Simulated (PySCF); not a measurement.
# Ra(CH3)2: other functionals and bases at one geometry

How far do other levels of theory move the description of Ra(CH3)2, and what does each cost? The structure is generated, not taken from experiment.

Computed with PySCF 2.14.0. Level: several levels, as the steps say, no spin–orbit coupling.

2 further runs of the same task are left out: 1 for a known fault of the program, 1 that didn't finish.

**1. The system as given**

9 atoms, charge 0, spin multiplicity 1.

Bond lengths: Ra1–C2 2.751 Å, Ra1–C6 2.750 Å, C2–H3 1.117 Å, C2–H4 1.117 Å, C2–H5 1.115 Å, C6–H7 1.117 Å, C6–H8 1.116 Å, C6–H9 1.117 Å. Angles: C2–Ra1–C6 99.2°, Ra1–C2–H3 114.0°, Ra1–C2–H4 113.3°, Ra1–C2–H5 111.0°, H3–C2–H4 105.7°, H3–C2–H5 106.3°, H4–C2–H5 106.0°, Ra1–C6–H7 112.3°, Ra1–C6–H8 111.0°, Ra1–C6–H9 114.9°, H7–C6–H8 105.5°, H7–C6–H9 106.2°, H8–C6–H9 106.4°.

Geometry (Å):

```tsv
atom	x (Å)	y (Å)	z (Å)
Ra1	-0.26915	-1.64360	-0.00070
C2	0.02399	0.11794	2.09247
H3	-0.79660	0.06536	2.84882
H4	0.97210	-0.03085	2.66469
H5	0.04685	1.17123	1.72737
C6	0.01895	0.11417	-2.09644
H7	-0.83500	0.82975	-2.17051
H8	0.92820	0.74817	-1.96452
H9	0.11206	-0.36416	-3.10121
```

Formal oxidation states: Ra +2. An earlier session relaxed this geometry at PBE, Ra CRENBL with ECP78, C def2-SVP, H def2-SVP (singlet, point group C1).

At PBE on the finer grid: E = -103.676099 Eh, HOMO -3.66 eV, LUMO -1.96 eV, Mulliken charge on Ra1 +0.97 e, largest force component 0.018 eV/Å. 

Levels to run: r2SCAN; BP86; TPSSh; HF; PBE, TZVP; PBE, x2c-SVP. Hardware: 2 threads of Arm Neoverse V1, shared host.

**2. r2SCAN**

The input, run.py (the lines that set the calculation):

```python
mol = gto.M(atom='''
Ra    -0.26915    -1.64360    -0.00070
C      0.02399     0.11794     2.09247
H     -0.79660     0.06536     2.84882
H      0.97210    -0.03085     2.66469
H      0.04685     1.17123     1.72737
C      0.01895     0.11417    -2.09644
H     -0.83500     0.82975    -2.17051
H      0.92820     0.74817    -1.96452
H      0.11206    -0.36416    -3.10121''',
    basis={'Ra': 'CRENBL', 'C': 'def2-SVP', 'H': 'def2-SVP'},
    ecp={'Ra': 'CRENBL'},
    charge=0, spin=0)
mf = dft.RKS(mol, xc='R2SCAN')
mf.grids.atom_grid = (75, 302)
mf = mf.density_fit()  # fitting sets: Ra AutoAux, C def2-universal-JKFIT, H def2-universal-JKFIT
mf.conv_tol = 1e-08; mf.max_cycle = 55
mf.kernel(dm0)  # dm0: the density of the relaxed state
```

The run is started by

```console
$ OMP_NUM_THREADS=2 python run.py
```

Standard output:

```text
init E= -103.736479479718
  HOMO = -0.143382956296342  LUMO = -0.0594709750960565  gap/eV = 2.28336
cycle= 1 E= -103.738366345397  delta_E= -0.00189  |g|= 0.0312  |ddm|=    2
  HOMO = -0.130670326208852  LUMO = -0.057038609440875  gap/eV = 2.00362
cycle= 2 E= -103.737289821215  delta_E= 0.00108  |g|= 0.0654  |ddm|= 0.693
  HOMO = -0.136938814171161  LUMO = -0.0571895594166758  gap/eV = 2.17009
cycle= 3 E= -103.738797729324  delta_E= -0.00151  |g|= 0.00399  |ddm|= 0.371
  HOMO = -0.136754244699602  LUMO = -0.056679581197729  gap/eV = 2.17894
cycle= 4 E= -103.738805064582  delta_E= -7.34e-06  |g|= 0.000803  |ddm|= 0.051
  HOMO = -0.1368570408617  LUMO = -0.0567221980147163  gap/eV = 2.18058
cycle= 5 E= -103.738805244959  delta_E= -1.8e-07  |g|= 0.000234  |ddm|= 0.00214
  HOMO = -0.136851061346909  LUMO = -0.0567201504146837  gap/eV = 2.18047
cycle= 6 E= -103.738805261056  delta_E= -1.61e-08  |g|= 0.00012  |ddm|= 0.00188
  HOMO = -0.136844706565959  LUMO = -0.0567160129801998  gap/eV = 2.18041
cycle= 7 E= -103.738805265219  delta_E= -4.16e-09  |g|= 4.66e-05  |ddm|= 0.000501
  HOMO = -0.136836381622915  LUMO = -0.056712269089088  gap/eV = 2.18029
Extra cycle  E= -103.73880526313  delta_E= 2.09e-09  |g|= 9.19e-05  |ddm|= 0.000359
converged SCF energy = -103.73880526313
```

Run time: 6.9 s. Hardware: 2 threads of Arm Neoverse V1, shared host.

Result: E = -103.738805 Eh, HOMO -3.72 eV, LUMO -1.54 eV, Mulliken charge on Ra1 +1.11 e, largest force component 0.187 eV/Å. 

**3. BP86**

Edit run.py (the lines that set the calculation) of step 2 so:

```diff
@@ -13,3 +13,3 @@
     charge=0, spin=0)
-mf = dft.RKS(mol, xc='R2SCAN')
+mf = dft.RKS(mol, xc='B88,P86')
 mf.grids.atom_grid = (75, 302)
```

The run is started by

```console
$ OMP_NUM_THREADS=2 python run.py
```

Standard output:

```text
init E= -103.837479464033
  HOMO = -0.138037222963973  LUMO = -0.072261776253745  gap/eV = 1.78984
cycle= 1 E= -103.83758851133  delta_E= -0.000109  |g|= 0.00248  |ddm|= 0.365
  HOMO = -0.137003970116632  LUMO = -0.0716050134430208  gap/eV = 1.77960
cycle= 2 E= -103.83758813546  delta_E= 3.76e-07  |g|= 0.00276  |ddm|= 0.108
  HOMO = -0.137357821365532  LUMO = -0.0715280656318225  gap/eV = 1.79132
cycle= 3 E= -103.837590416697  delta_E= -2.28e-06  |g|= 0.00199  |ddm|= 0.0534
  HOMO = -0.137184167889828  LUMO = -0.0714663611285253  gap/eV = 1.78827
cycle= 4 E= -103.837591724489  delta_E= -1.31e-06  |g|= 0.000192  |ddm|= 0.00782
  HOMO = -0.137199726346156  LUMO = -0.0714803899432468  gap/eV = 1.78831
cycle= 5 E= -103.837591742608  delta_E= -1.81e-08  |g|= 5.67e-05  |ddm|= 0.00239
  HOMO = -0.137194829423915  LUMO = -0.0714768993326338  gap/eV = 1.78828
cycle= 6 E= -103.837591743535  delta_E= -9.26e-10  |g|= 2.82e-05  |ddm|= 0.0006
  HOMO = -0.137191577409753  LUMO = -0.0714749138128372  gap/eV = 1.78824
Extra cycle  E= -103.837591763406  delta_E= -1.99e-08  |g|= 7.46e-05  |ddm|= 0.000322
converged SCF energy = -103.837591763406
```

Run time: 4.4 s. Hardware: 2 threads of Arm Neoverse V1, shared host.

Read off: E = -103.837592 Eh, HOMO -3.73 eV, LUMO -1.94 eV, Mulliken charge on Ra1 +0.99 e, largest force component 0.049 eV/Å. 

**4. TPSSh**

Edit run.py (the lines that set the calculation) of step 3 so:

```diff
@@ -13,3 +13,3 @@
     charge=0, spin=0)
-mf = dft.RKS(mol, xc='B88,P86')
+mf = dft.RKS(mol, xc='TPSSH')
 mf.grids.atom_grid = (75, 302)
```

The run is started by

```console
$ OMP_NUM_THREADS=2 python run.py
```

Standard output:

```text
init E= -103.798873150883
  HOMO = -0.153592496750997  LUMO = -0.0586809641482091  gap/eV = 2.58267
cycle= 1 E= -103.801219220623  delta_E= -0.00235  |g|= 0.0262  |ddm|= 0.998
  HOMO = -0.143983226896169  LUMO = -0.0611049873689744  gap/eV = 2.25523
cycle= 2 E= -103.800738585038  delta_E= 0.000481  |g|= 0.0478  |ddm|= 0.684
  HOMO = -0.148817094443894  LUMO = -0.0603786154613886  gap/eV = 2.40653
cycle= 3 E= -103.801570007538  delta_E= -0.000831  |g|= 0.00474  |ddm|= 0.334
  HOMO = -0.148337845307448  LUMO = -0.0596859762695878  gap/eV = 2.41234
cycle= 4 E= -103.801578394032  delta_E= -8.39e-06  |g|= 0.000956  |ddm|= 0.0585
  HOMO = -0.148487733899633  LUMO = -0.0597396233372507  gap/eV = 2.41496
cycle= 5 E= -103.801578656714  delta_E= -2.63e-07  |g|= 0.000215  |ddm|= 0.00438
  HOMO = -0.148487409120868  LUMO = -0.0597482383778409  gap/eV = 2.41472
cycle= 6 E= -103.80157867214  delta_E= -1.54e-08  |g|= 7.01e-05  |ddm|= 0.0015
  HOMO = -0.148480202276844  LUMO = -0.0597481231166253  gap/eV = 2.41452
cycle= 7 E= -103.801578673205  delta_E= -1.07e-09  |g|= 4.39e-05  |ddm|= 0.000256
  HOMO = -0.148475645897036  LUMO = -0.0597476161131265  gap/eV = 2.41441
Extra cycle  E= -103.801578671398  delta_E= 1.81e-09  |g|= 8.63e-05  |ddm|= 0.000321
converged SCF energy = -103.801578671398
```

Wall time 7 s (2 threads of Arm Neoverse V1, shared host).

It gives: E = -103.801579 Eh, HOMO -4.04 eV, LUMO -1.63 eV, Mulliken charge on Ra1 +1.09 e, largest force component 0.150 eV/Å. 

**5. HF**

Edit run.py (the lines that set the calculation) of step 4 so:

```diff
@@ -13,4 +13,3 @@
     charge=0, spin=0)
-mf = dft.RKS(mol, xc='TPSSH')
-mf.grids.atom_grid = (75, 302)
+mf = scf.RHF(mol)
 mf = mf.density_fit()  # fitting sets: Ra AutoAux, C def2-universal-JKFIT, H def2-universal-JKFIT
```

The run is started by

```console
$ OMP_NUM_THREADS=2 python run.py
```

Standard output:

```text
init E= -102.808789703621
  HOMO = -0.256052472897845  LUMO = 0.00455105772440945  gap/eV = 7.09138
cycle= 1 E= -102.834932330158  delta_E= -0.0261  |g|= 0.053  |ddm|= 2.37
  HOMO = -0.262196576196187  LUMO = -0.00220578944455596  gap/eV = 7.07471
cycle= 2 E= -102.837172393703  delta_E= -0.00224  |g|= 0.018  |ddm|= 0.403
  HOMO = -0.261058773477257  LUMO = -0.00241871170815955  gap/eV = 7.03795
cycle= 3 E= -102.83761505451  delta_E= -0.000443  |g|= 0.00583  |ddm|= 0.189
  HOMO = -0.262449762547503  LUMO = -0.00307643570777927  gap/eV = 7.05791
cycle= 4 E= -102.837674248924  delta_E= -5.92e-05  |g|= 0.00275  |ddm|= 0.0785
  HOMO = -0.262240554257737  LUMO = -0.00333045909546748  gap/eV = 7.04530
cycle= 5 E= -102.837685956208  delta_E= -1.17e-05  |g|= 0.00075  |ddm|= 0.0414
  HOMO = -0.262395075743567  LUMO = -0.00333828718545703  gap/eV = 7.04929
cycle= 6 E= -102.83768686654  delta_E= -9.1e-07  |g|= 0.000255  |ddm|= 0.0148
  HOMO = -0.2623675554694  LUMO = -0.00335809439200574  gap/eV = 7.04801
cycle= 7 E= -102.837686975604  delta_E= -1.09e-07  |g|= 6.73e-05  |ddm|= 0.00544
  HOMO = -0.262374239659611  LUMO = -0.00335914902817258  gap/eV = 7.04816
cycle= 8 E= -102.837686983777  delta_E= -8.17e-09  |g|= 2.19e-05  |ddm|= 0.000735
  HOMO = -0.262373096651705  LUMO = -0.00335835231086712  gap/eV = 7.04815
Extra cycle  E= -102.837686984478  delta_E= -7.01e-10  |g|= 1.12e-05  |ddm|= 0.000123
converged SCF energy = -102.837686984478
```

Wall time 1.8 s (2 threads of Arm Neoverse V1, shared host).

Read off: E = -102.837687 Eh, HOMO -7.14 eV, LUMO -0.09 eV, Mulliken charge on Ra1 +1.36 e, largest force component 0.584 eV/Å. 

**6. PBE, TZVP**

Basis: Ra CRENBL with ECP78, C def2-TZVP, H def2-TZVP. 

Edit run.py (the lines that set the calculation) of step 5 so:

```diff
@@ -10,8 +10,9 @@
 H      0.11206    -0.36416    -3.10121''',
-    basis={'Ra': 'CRENBL', 'C': 'def2-SVP', 'H': 'def2-SVP'},
+    basis={'Ra': 'CRENBL', 'C': 'def2-TZVP', 'H': 'def2-TZVP'},
     ecp={'Ra': 'CRENBL'},
     charge=0, spin=0)
-mf = scf.RHF(mol)
+mf = dft.RKS(mol, xc='PBE')
+mf.grids.atom_grid = (75, 302)
 mf = mf.density_fit()  # fitting sets: Ra AutoAux, C def2-universal-JKFIT, H def2-universal-JKFIT
 mf.conv_tol = 1e-08; mf.max_cycle = 55
-mf.kernel(dm0)  # dm0: the density of the relaxed state
+mf.kernel(dm0)  # dm0: free metal ions and neutral atoms
```

The run is started by

```console
$ OMP_NUM_THREADS=2 python run.py
```

Standard output:

```text
init E= -107.771557869149
  HOMO = -0.109972030191726  LUMO = -0.103265158651092  gap/eV = 0.18250
cycle= 1 E= -101.793583882114  delta_E= 5.98  |g|= 2.31  |ddm|= 25.7
  HOMO = -0.342699166092805  LUMO = -0.2768509107566  gap/eV = 1.79182
cycle= 2 E= -100.000638574149  delta_E= 1.79  |g|= 3.86  |ddm|= 25.7
  HOMO = -0.234480824870083  LUMO = -0.0651990957354425  gap/eV = 4.60639
cycle= 3 E= -103.564610735338  delta_E= -3.56  |g|= 0.654  |ddm|= 3.28
  HOMO = -0.142563619204294  LUMO = -0.0809422054047229  gap/eV = 1.67680
cycle= 4 E= -103.758226494991  delta_E= -0.194  |g|= 0.181  |ddm|= 6.26
  HOMO = -0.130866048856593  LUMO = -0.0688401276913417  gap/eV = 1.68781
cycle= 5 E= -103.770575913384  delta_E= -0.0123  |g|= 0.0643  |ddm|= 1.84
  HOMO = -0.140727959396086  LUMO = -0.0735436009965227  gap/eV = 1.82818
cycle= 6 E= -103.771822529405  delta_E= -0.00125  |g|= 0.0181  |ddm|= 0.182
  HOMO = -0.14024904830845  LUMO = -0.0734101309415749  gap/eV = 1.81878
cycle= 7 E= -103.771792265052  delta_E= 3.03e-05  |g|= 0.0205  |ddm|= 0.0965
  HOMO = -0.140013332294314  LUMO = -0.0732219032694399  gap/eV = 1.81749
cycle= 8 E= -103.771930566434  delta_E= -0.000138  |g|= 0.000869  |ddm|= 0.0531
  HOMO = -0.140025633109463  LUMO = -0.0732177360599842  gap/eV = 1.81794
cycle= 9 E= -103.771930780262  delta_E= -2.14e-07  |g|= 0.000211  |ddm|= 0.00211
  HOMO = -0.140023619104944  LUMO = -0.0732255164380113  gap/eV = 1.81767
cycle= 10 E= -103.771930791317  delta_E= -1.11e-08  |g|= 6.83e-05  |ddm|= 0.000463
  HOMO = -0.140027119942623  LUMO = -0.0732251435485232  gap/eV = 1.81777
cycle= 11 E= -103.771930792979  delta_E= -1.66e-09  |g|= 8.49e-06  |ddm|= 0.000287
  HOMO = -0.140028696948901  LUMO = -0.0732246843764131  gap/eV = 1.81783
Extra cycle  E= -103.771930792908  delta_E= 7.12e-11  |g|= 1.7e-05  |ddm|= 0.00018
converged SCF energy = -103.771930792908
```

Run time: 9.2 s. Hardware: 2 threads of Arm Neoverse V1, shared host.

Result: E = -103.771931 Eh, HOMO -3.81 eV, LUMO -1.99 eV, Mulliken charge on Ra1 +1.30 e, largest force component 0.334 eV/Å. 

**7. PBE, x2c-SVP**

Basis: Ra cc-pVDZ-X2C, C x2c-SVPall, H x2c-SVPall. All electrons are treated, with the spin-free X2C Hamiltonian.

The input, run.py (the lines that set the calculation):

```python
mol = gto.M(atom='''
Ra    -0.26915    -1.64360    -0.00070
C      0.02399     0.11794     2.09247
H     -0.79660     0.06536     2.84882
H      0.97210    -0.03085     2.66469
H      0.04685     1.17123     1.72737
C      0.01895     0.11417    -2.09644
H     -0.83500     0.82975    -2.17051
H      0.92820     0.74817    -1.96452
H      0.11206    -0.36416    -3.10121''',
    basis={'Ra': 'cc-pVDZ-X2C', 'C': 'x2c-SVPall', 'H': 'x2c-SVPall'},
    nucmod='G',
    charge=0, spin=0)
mf = dft.RKS(mol, xc='PBE')
mf.grids.atom_grid = (99, 590)
mf = mf.density_fit()  # fitting sets: Ra AutoAux, C AutoAux, H AutoAux
mf = mf.sfx2c1e()
mf.conv_tol = 1e-08; mf.max_cycle = 55
mf.kernel(dm0)  # dm0: free metal ions and neutral atoms
```

The run is started by

```console
$ OMP_NUM_THREADS=2 python run.py
```

Standard output:

```text
init E= -25062.5857666886
  HOMO = -0.114100112333083  LUMO = -0.107618602967703  gap/eV = 0.17637
cycle= 1 E= -25056.4277638987  delta_E= 6.16  |g|= 2.16  |ddm|= 11.1
  HOMO = -0.348104708433127  LUMO = -0.287925029144109  gap/eV = 1.63757
cycle= 2 E= -25054.8703435193  delta_E= 1.56  |g|= 3.46  |ddm|= 12.5
  HOMO = -0.241721724084692  LUMO = -0.06783949821483  gap/eV = 4.73158
cycle= 3 E= -25058.3115464294  delta_E= -3.44  |g|= 0.625  |ddm|= 5.36
  HOMO = -0.136548439077659  LUMO = -0.0757148236634251  gap/eV = 1.65537
cycle= 4 E= -25058.5114501589  delta_E= -0.2  |g|= 0.109  |ddm|= 3.53
  HOMO = -0.13705759510418  LUMO = -0.0715492263087141  gap/eV = 1.78257
cycle= 5 E= -25058.5169530517  delta_E= -0.0055  |g|= 0.0334  |ddm|= 0.625
  HOMO = -0.14021511636181  LUMO = -0.0736800525919747  gap/eV = 1.81051
cycle= 6 E= -25058.5171161164  delta_E= -0.000163  |g|= 0.0234  |ddm|= 0.114
  HOMO = -0.140968938715829  LUMO = -0.0738971044023287  gap/eV = 1.82512
cycle= 7 E= -25058.5173023879  delta_E= -0.000186  |g|= 0.0059  |ddm|= 0.0728
  HOMO = -0.140943355169052  LUMO = -0.0737612788924342  gap/eV = 1.82812
cycle= 8 E= -25058.5173149408  delta_E= -1.26e-05  |g|= 0.000864  |ddm|= 0.0193
  HOMO = -0.140874612223595  LUMO = -0.0737266639319945  gap/eV = 1.82719
cycle= 9 E= -25058.5173151854  delta_E= -2.45e-07  |g|= 9.4e-05  |ddm|= 0.00221
  HOMO = -0.140886351756043  LUMO = -0.0737292494914765  gap/eV = 1.82744
cycle= 10 E= -25058.5173151888  delta_E= -3.33e-09  |g|= 2.74e-05  |ddm|= 0.000569
  HOMO = -0.140878599719559  LUMO = -0.0737300726715144  gap/eV = 1.82720
Extra cycle  E= -25058.517315188  delta_E= 7.39e-10  |g|= 5.17e-05  |ddm|= 0.000355
converged SCF energy = -25058.517315188
```

It took 32 s on 2 threads of Arm Neoverse V1, shared host.

Read off: E = -25058.517315 Eh, HOMO -3.83 eV, LUMO -2.01 eV, Mulliken charge on Ra1 +0.66 e, largest force component 0.196 eV/Å. 

**8. Results**

| level | state | HOMO (eV) | gap (eV) | charge on Ra1 (e) | dipole (D) | largest force (eV/Å) | basis functions | time |
| --- | --- | --- | --- | --- | --- | --- | --- | --- |
| PBE (relaxed here) | singlet | -3.66 | 1.71 | 0.97 | 5.83 | 0.02 | 98 | 11 s |
| r2SCAN | singlet | -3.72 | 2.18 | 1.11 | 6.77 | 0.19 | 98 | 6.9 s |
| BP86 | singlet | -3.73 | 1.79 | 0.99 | 5.89 | 0.05 | 98 | 4.4 s |
| TPSSh | singlet | -4.04 | 2.41 | 1.09 | 6.81 | 0.15 | 98 | 7 s |
| HF | singlet | -7.14 | 7.05 | 1.36 | 8.84 | 0.58 | 98 | 1.8 s |
| PBE, TZVP | singlet | -3.81 | 1.82 | 1.30 | 6.42 | 0.33 | 138 | 9.2 s |
| PBE, x2c-SVP | singlet | -3.83 | 1.83 | 0.66 | 5.90 | 0.20 | 119 | 32 s |

Times are on 2 threads of Arm Neoverse V1, shared host; the first row also made further properties.

In one basis the HOMO–LUMO gap runs from 1.71 eV (PBE) to 7.05 eV (HF). The largest leftover force, 0.58 eV/Å with HF, stands at a geometry relaxed at another level. The Mulliken charge on Ra spans +0.66 to +1.36 e over the levels. Total energies of different levels can't be compared. Spin–orbit coupling is left out throughout.
